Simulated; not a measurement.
# SmBeB4: a trial structure relaxed, part 2 of 2

Where does this trial cell of SmBeB4 go when cell and atoms are let free?

DFT PBE, scalar-relativistic, plane waves, PAW; 4f electrons in the core of a trivalent norm-conserving potential. Earlier steps stand in the parts before.

## 4. Relaxation repeated from the relaxed cell

File input.yaml:

```yaml
crystal:
  lattice:
    - [0.0, 3.2126140848, 3.2126140848]
    - [3.2126140848, 0.0, 3.2126140848]
    - [3.2126140848, 3.2126140848, 0.0]
  atoms:
    - { symbol: Sm, position: [0.25, 0.25, 0.25] }
    - { symbol: Be, position: [0.0, 0.0, 0.0] }
    - { symbol: B, position: [0.652419625, 0.652419625, 0.0427411251] }
    - { symbol: B, position: [0.652419625, 0.0427411251, 0.652419625] }
    - { symbol: B, position: [0.0427411251, 0.652419625, 0.652419625] }
    - { symbol: B, position: [0.652419625, 0.652419625, 0.652419625] }
basis:
  ecutwfc: 690
kpoints:
  mp_grid: { grid: [10, 10, 10] }
hamiltonian:
  xc: pbe
  pseudopotentials:
    kind: paw
    paw: { Sm: "pseudopotentials/pbe/nc/lanthanide_3plus/Sm.nc.paw" }
scf:
  occupations: { method: gaussian, width: 0.1 }
output:
  forces: true
  stress: true
  eigenvalues: true
relax:
  adjacent_minimum: "off"
  f_tol: 0.01
  max_steps: 80
  cell: { stress_tol: 0.05 }
```

Command:

```bash
$ dft run input.yaml --threads 1 --pin off --max-ram 2560MiB --backend cpu --events-out ev --progress --plain --runs-dir out
```

The log of the run, shortened:

```text
Warning: RAYON_NUM_THREADS=1 ignored (pool sized by the plan → 1); use --threads N
Sm: read from a norm-conserving record beside PAW files; such a site has no one-centre terms, and under a hybrid no exact exchange with its core (scaled_semilocal), whatever hamiltonian.pseudopotentials.frozen_core_exchange says
[...]
Pseudopotentials: kind: paw
Pseudopotential: Sm, nc, valence charge 11, recommended cutoff 680.284656 eV (normal), <dir>
Pseudopotential: Be, paw, valence charge 2, recommended cutoff 420 eV (normal), Be.paw
Pseudopotential: B, paw, valence charge 3, recommended cutoff 420 eV (normal), B.paw
Functional definition: PBE
[...]
Crystal: 6 atoms, lattice volume = 66.314 Å³
Basis set: ecut = 690 eV, 2733 PW (Γ), exchange–correlation on 80×80×80 points (8 copies of the dense FFT grid, shifted against one another)
[...]
--- Relaxed structure (1 steps of the walk, 1 accepted, 1 SCFs on fresh bases) ---
  F+E_penalty+E_count = -1801.47425727 eV   max|allowed force component| = 8.451e-3 eV/Å   (the final SCF, on the basis selected at the relaxed cell)
  cell:  # Å, volume = 66.3141 Å³
    - [0.0, 3.2126140848, 3.2126140848]
    - [3.2126140848, 0.0, 3.2126140848]
    - [3.2126140848, 3.2126140848, 0.0]
  atoms:
    - { symbol: Sm, position: [0.25, 0.25, 0.25] }
    - { symbol: Be, position: [3.2311742677852644e-27, 3.2311742677852644e-27, 3.2311742677852644e-27] }
    - { symbol: B, position: [0.6524196249750001, 0.6524196249750001, 0.04274112507499994] }
    - { symbol: B, position: [0.6524196249750001, 0.04274112507499994, 0.6524196249750001] }
    - { symbol: B, position: [0.04274112507499994, 0.6524196249750001, 0.6524196249750001] }
    - { symbol: B, position: [0.6524196249750001, 0.6524196249750001, 0.6524196249750001] }
```

Wall time 48 s (1 thread of Intel Xeon at 2.50GHz (Skylake/Cascade Lake), shared host); peak memory 0.42 GiB.

Relaxation path:

| step | energy from step 1 (eV/cell) | largest force component (eV/Å) | pressure (GPa) | volume (Å³) |
| --- | --- | --- | --- | --- |
| 1 | 0.0000 | 0.0085 | -0.02 | 66.31 |
| 2 | 0.0000 | 0.0085 | -0.02 | 66.31 |

Step 1 is the start. Step 2 repeats the geometry before it on a plane-wave basis chosen anew for that cell, so its energy need not be comparable with the rows above.

Lengths and angles in the start's conventional setting:

|  | before | after | change |
| --- | --- | --- | --- |
| a (Å) | 6.425 | 6.425 | 0.0 % |
| b (Å) | 6.425 | 6.425 | 0.0 % |
| c (Å) | 6.425 | 6.425 | 0.0 % |
| volume (Å³/atom) | 11.05 | 11.05 | 0.0 % |
| shortest distance (Å) | 1.773 | 1.773 | 0.0 % |
| space group (0.01 Å) | F-43m | F-43m | same |

The run keeps the 24 symmetry operations of the start, so it could not have lowered the symmetry.

## 5. Changed: n_extra_bands 32, ecutwfc left out

input.yaml, as its differences from that of step 4:

```diff
@@ -12,4 +12,2 @@
     - { symbol: B, position: [0.652419625, 0.652419625, 0.652419625] }
-basis:
-  ecutwfc: 690
 kpoints:
@@ -23,10 +21,6 @@
   occupations: { method: gaussian, width: 0.1 }
+  n_extra_bands: 32
 output:
   forces: true
+  eigenvalues: true
   stress: true
-  eigenvalues: true
-relax:
-  adjacent_minimum: "off"
-  f_tol: 0.01
-  max_steps: 80
-  cell: { stress_tol: 0.05 }
```

Command:

```bash
$ dft run input.yaml --threads 1 --pin off --max-ram 2560MiB --backend cpu --events-out ev --progress --plain --runs-dir out
```

The log of the run, shortened:

```text
Warning: RAYON_NUM_THREADS=1 ignored (pool sized by the plan → 1); use --threads N
Sm: read from a norm-conserving record beside PAW files; such a site has no one-centre terms, and under a hybrid no exact exchange with its core (scaled_semilocal), whatever hamiltonian.pseudopotentials.frozen_core_exchange says
scf.n_extra_bands = 32 over 13 filled bands (N_el = 25.0): the run solves 45 bands
[...]
[... 5 set-up lines as earlier in the session ...]
[...]
Crystal: 6 atoms, lattice volume = 66.314 Å³
Basis set: ecut = 680.284656 eV, 2685 PW (Γ), exchange–correlation on 80×80×80 points (8 copies of the dense FFT grid, shifted against one another)
[...]
SCF iter   7: F=-1801.474198 eV  HF=-1801.474198 eV  |F-HF|=4.21e-10  |Δ(HF+E_count)|=   1.67e-8  Δρ=2.31e-6  dr2=2.12e-9  ethr=4.00e-10  ⟨swp⟩=16.1  Hψ=18558  notcnv=0
[...]
SCF converged after 7 iterations
Free energy (F): -1801.474198 eV
[...]
E sigma→0 (E₀):  -1801.465325 eV
Entropy (-TS):   -0.017746 eV (-2.958 meV/atom)
Fermi energy:    10.347541 eV
[...]
--- Forces (eV/Å), atoms counted from 1 ---
  atom   1  Sm     0.00000000    -0.00000000    -0.00000000
  atom   2  Be     0.00000000    -0.00000000    -0.00000000
  atom   3  B     -0.00844790    -0.00844790     0.00844790
  atom   4  B     -0.00844790     0.00844790    -0.00844790
  atom   5  B      0.00844790    -0.00844790    -0.00844790
  atom   6  B      0.00844790     0.00844790     0.00844790
[...]
--- Stress (GPa, compression-positive) ---
       -0.019736       0.000000      -0.000000
        0.000000      -0.019736       0.000000
       -0.000000       0.000000      -0.019736
  P = ⅓ Tr σ = -0.0197 GPa (-0.197 kbar)
--- Band table (eV; the first three rows and the last of 47) ---
[...]
```

Wall time 41 s (1 thread of Intel Xeon at 2.50GHz (Skylake/Cascade Lake), shared host); peak memory 0.5 GiB.

| run | ending | energy change | pressure (GPa) | gap (eV) | force (eV/Å) | cycles | time |
| --- | --- | --- | --- | --- | --- | --- | --- |
| step 4 | converged | 0 | 0.0 | 0.00 | 0.01 | - | 48 s |
| variant | converged | 0.0 meV/atom | 0.0 | 0.00 | 0.01 | 7 | 41 s |

Changing the band count and cutoff hardly moves the energy: 0.0 meV/atom.

## 6. Outcome

What follows sums up all 2 parts. Changes of volume or cell count from the first structure of part 1.

| quantity | value |
| --- | --- |
| symmetry at the end (tolerance 0.05 Å) | space group F-43m (No. 216) |
| conventional cell | a = 6.425 Å, b = 6.425 Å, c = 6.425 Å, α = 90.00°, β = 90.00°, γ = 90.00° |
| volume | 11.05 Å³/atom |
| energy over the elements | +0.86 eV/atom |
| gap on the mesh | none (metal) |

What this shows: The space group F-43m (No. 216) is kept, and the volume per atom grows by 9.7 % from the first guess. The formation energy is positive, so the separate elements lie lower. No finished test with a distortion of lower symmetry is shown, so the end may be a saddle point. The runs treat Sm without spin-orbit coupling. The lanthanide's 4f electrons sit in the core of its potential, so it is trivalent by construction and shows no f bands or moments.

